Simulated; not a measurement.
# Ba (hcp type): how the settings move a single-point run

How sensitive is a single-point run of Ba (hcp type) to its settings? A reference run comes first, then one run with altered input.

Program: an electronic-structure code. Level of theory: reference: DFT, PBE, all-electron LAPW, scalar-relativistic. These are calculated values, not measurements.

## (1) The structure to begin with

It takes space group P6_3/mmc (No. 194, hexagonal). The conventional cell has a = 4.233 Å, b = 4.233 Å, c = 6.911 Å, α = 90.00°, β = 90.00°, γ = 120.00°. Ba (site symmetry -6m2) has 12 Ba at 4.23 Å in its first shell of neighbours.

Coordinates:

```cif
data_structure
_symmetry_space_group_name_H-M 'P6_3/mmc'
_symmetry_Int_Tables_number 194
_cell_length_a 4.2329
_cell_length_b 4.2329
_cell_length_c 6.9114
_cell_angle_alpha 90.000
_cell_angle_beta 90.000
_cell_angle_gamma 120.000
_cell_volume 107.24
loop_
_atom_site_label
_atom_site_type_symbol
_atom_site_symmetry_multiplicity
_atom_site_Wyckoff_symbol
_atom_site_fract_x
_atom_site_fract_y
_atom_site_fract_z
_atom_site_occupancy
Ba1 Ba 2 c 0.33333 0.66667 0.25000 1
```

## (2) Baseline

Input file input.yaml:

```yaml
crystal:
  lattice:
    - [4.2328990452, 0.0, 0.0]
    - [-2.1164495226, 3.6657981048, 0.0]
    - [0.0, 0.0, 6.9113824357]
  atoms:
    - { symbol: Ba, position: [0.3333333333, 0.6666666667, 0.25] }
    - { symbol: Ba, position: [0.6666666667, 0.3333333333, 0.75] }
kpoints:
  mp_grid: { grid: [10, 10, 6] }
scf:
  occupations: { method: fermi_dirac, width: 0.1 }
hamiltonian:
  xc: pbe
  pseudopotentials: { kind: all_electron, lapw: { basis_error: 0.001 } }
output:
  forces: true
  stress: true
  eigenvalues: true
  populations: true
```

The run is started by

```bash
> dft run input.yaml --threads 1 --pin off --max-ram 2048MiB --backend cpu --events-out ev --progress --plain --runs-dir out
```

Excerpt of the output:

```text
[...]
Basis set: ecut = 79.12797921213331 eV, 161 PW (Γ), exchange–correlation at level 2
[...]
k-points: 56 of 600
[...]
SCF iter   1: F=—  HF=-442744.489844 eV  |F-HF|=—  |Δ(HF+E_count)|=         —  Δρ=2.05e-3  dr2=9.24e-3  ethr=2.26e-5  ⟨swp⟩=6.1  Hψ=10176  notcnv=0
preconditioner: auto → Kerker (q_TF=auto, 2.315 Å⁻¹)  [metal: Δε(μ)=0.037 eV  Ē_g=11.539 eV  σ=0.100 eV  W_gap=0.09  n_scr=22 (ndim 8)  ℏωp=14.3 eV  f_vac=0.000  D(μ)=3.02/eV (n_scr^D=22)]
SCF iter   2: F=—  HF=-442744.491822 eV  |F-HF|=—  |Δ(HF+E_count)|=   1.98e-3  Δρ=1.59e-3  dr2=5.84e-3  ethr=2.26e-5  ⟨swp⟩=2.0  Hψ=4462  notcnv=0
[...]
SCF iter   7: F=—  HF=-442744.494310 eV  |F-HF|=—  |Δ(HF+E_count)|=   3.62e-7  Δρ=9.50e-6  dr2=2.31e-7  ethr=4.46e-9  ⟨swp⟩=2.0  Hψ=4462  notcnv=0
SCF iter   8: F=-442744.494310 eV  HF=-442744.494310 eV  |F-HF|=2.62e-9  |Δ(HF+E_count)|=  8.15e-10  Δρ=2.12e-6  dr2=5.89e-9  ethr=5.77e-10  ⟨swp⟩=2.1  Hψ=4469  notcnv=0
[...]
SCF converged after 8 iterations
Free energy (F): -442744.494310 eV
[...]
E sigma→0 (E₀):  -442744.443466 eV
[...]
Fermi energy:    9.319484 eV
[...]
  P = ⅓ Tr σ = 1.7400 GPa (17.400 kbar)
[...]
```

It took 9.2 s on 1 thread of Arm Neoverse V2, shared host; peak memory 0.29 GiB.

## (3) Changing settings: occupations.method tetrahedron, n_extra_bands 16, accuracy medium, width left out

input.yaml: that of step 2 with these lines changed.

```diff
@@ -11,3 +11,4 @@
 scf:
-  occupations: { method: fermi_dirac, width: 0.1 }
+  occupations: { method: tetrahedron }
+  n_extra_bands: 16
 hamiltonian:
@@ -20 +21,2 @@
   populations: true
+accuracy: medium
```

The run is started by

```bash
> dft run input.yaml --threads 1 --pin off --max-ram 2048MiB --backend cpu --events-out ev --progress --plain --runs-dir out
```

The program printed, cut to the lines that bear on the results:

```text
Warning: output.forces, output.stress, relax.cell or npt_langevin: where a Kohn–Sham band that disperses or a degenerate level is filled in part under the method tetrahedron, the forces or the stress that this run publishes need not agree with its energy (scf.occupations.method in the [...]
Ba: projections on atomic orbitals take those of the free atom 1s2 2s2 2p6 3s2 3p6 3d10 4s2 4p6 4d10 5s2 5p6 6s2, of charge +0.00 (hamiltonian.pseudopotentials.projection_atoms)
LAPW: plane waves up to 4.557 Å⁻¹, error target 1.0e-3 eV per atom; small_component_spin mean_spin; Ba in spheres of 2.116 Å, 20 of its electrons in bands, Dirac shells []
scf.n_extra_bands = 16 over 20 filled bands (N_el = 40.0): the run solves 36 bands
[...]
Pseudopotentials: kind: all_electron
Pseudopotential: Ba, LAPW, valence charge 20, Koelling and Harmon's equation, gaussian nucleus
Functional definition: PBE
[...]
davidson cushion auto → on  (no smearing: the cushion is to keep the highest requested band from converging to the state above it; pin scf.eigensolver.cushion to override)
Crystal: 2 atoms, lattice volume = 107.244 Å³
Basis set: ecut = 79.12797921213331 eV, 161 PW (Γ), exchange–correlation at level 2
Bands: 36, of which v1, the nominal top of the filled ones, is band 20 counted from 1 (19 counted from 0)
Symmetry: 24 space group operations
Space group: P63/mmc (ITA 194), of the structure as read, at distance tolerance 4.8e-5 Å
k-points: 56 of 600
[...]
SCF iter   1: F=—  HF=-442744.441134 eV  |F-HF|=—  |Δ(HF+E_count)|=         —  Δρ=2.23e-3  dr2=1.18e-2  ethr=2.94e-5  ⟨swp⟩=3.3  Hψ=14870  notcnv=0
[...]
SCF iter   8: F=-442744.444989 eV  HF=-442744.444989 eV  |F-HF|=2.79e-9  |Δ(HF+E_count)|=   8.25e-8  Δρ=2.27e-6  dr2=7.10e-9  ethr=6.01e-10  ⟨swp⟩=2.1  Hψ=6949  notcnv=0
[...]
SCF converged after 8 iterations
Stability not checked: this state was not tested for a lower state beside it, because cold or Methfessel-Paxton smearing, or corrected tetrahedra, fill the levels in a way that the test cannot read (fill_not_monotonic; see scf.lower_state_search)
Free energy (F): -442744.444989 eV
[...]
E sigma→0 (E₀):  -442744.444989 eV
Entropy (-TS):   0.000006 eV (0.003 meV/atom)
Fermi energy:    9.289349 eV
[...]
--- Forces (eV/Å), atoms counted from 1 ---
  atom   1  Ba     0.00000000    -0.00000000     0.00000000
  atom   2  Ba    -0.00000000     0.00000000     0.00000000
[...]
--- Stress (GPa, compression-positive) ---
        1.722704      -0.000000       0.000000
       -0.000000       1.722704       0.000000
        0.000000       0.000000       1.586194
  P = ⅓ Tr σ = 1.6772 GPa (16.772 kbar)
--- Band table (eV; the first three rows and the last of 56) ---
[...]
--- Löwdin populations: 2 sites ---
  site symbol       q [e]
     0     Ba     55.3385
     1     Ba     55.3385
  spilling = 0.011813 (of n_electrons = 112.000000)
```

It took 13 s on 1 thread of Arm Neoverse V2, shared host; peak memory 0.32 GiB.

Changing the smearing, band count and accuracy level moves the energy by -0.8 meV/atom (σ→0 values).

## (4) Side by side

| run | ending | energy change | pressure (GPa) | gap (eV) | force (eV/Å) | cycles | time |
| --- | --- | --- | --- | --- | --- | --- | --- |
| reference | converged | 0 | 1.7 | 0.00 | 0.00 | 8 | 9.2 s |
| 1: occupations.method tetrahedron, n_extra_bands 16, accuracy medium, width left out | converged | -0.8 meV/atom (σ→0) | 1.7 | 0.00 | 0.00 | 8 | 13 s |

Residual by cycle in the longest SCF loop of each run; runs are numbered as in the table. The quantity is the density residual dr2, in eV.

```
cycle  reference    run 1
    1    0.00924   0.0118
    2    0.00584  0.00744
    3    0.00196  0.00242
    4     3.8e-4   3.9e-4
    5     4.9e-6   5.4e-6
    6     1.8e-6   2.0e-6
    7     2.3e-7   2.4e-7
    8     5.9e-9   7.1e-9
```

Changing the smearing, band count and accuracy level moves the energy by -0.8 meV/atom (σ→0 values).
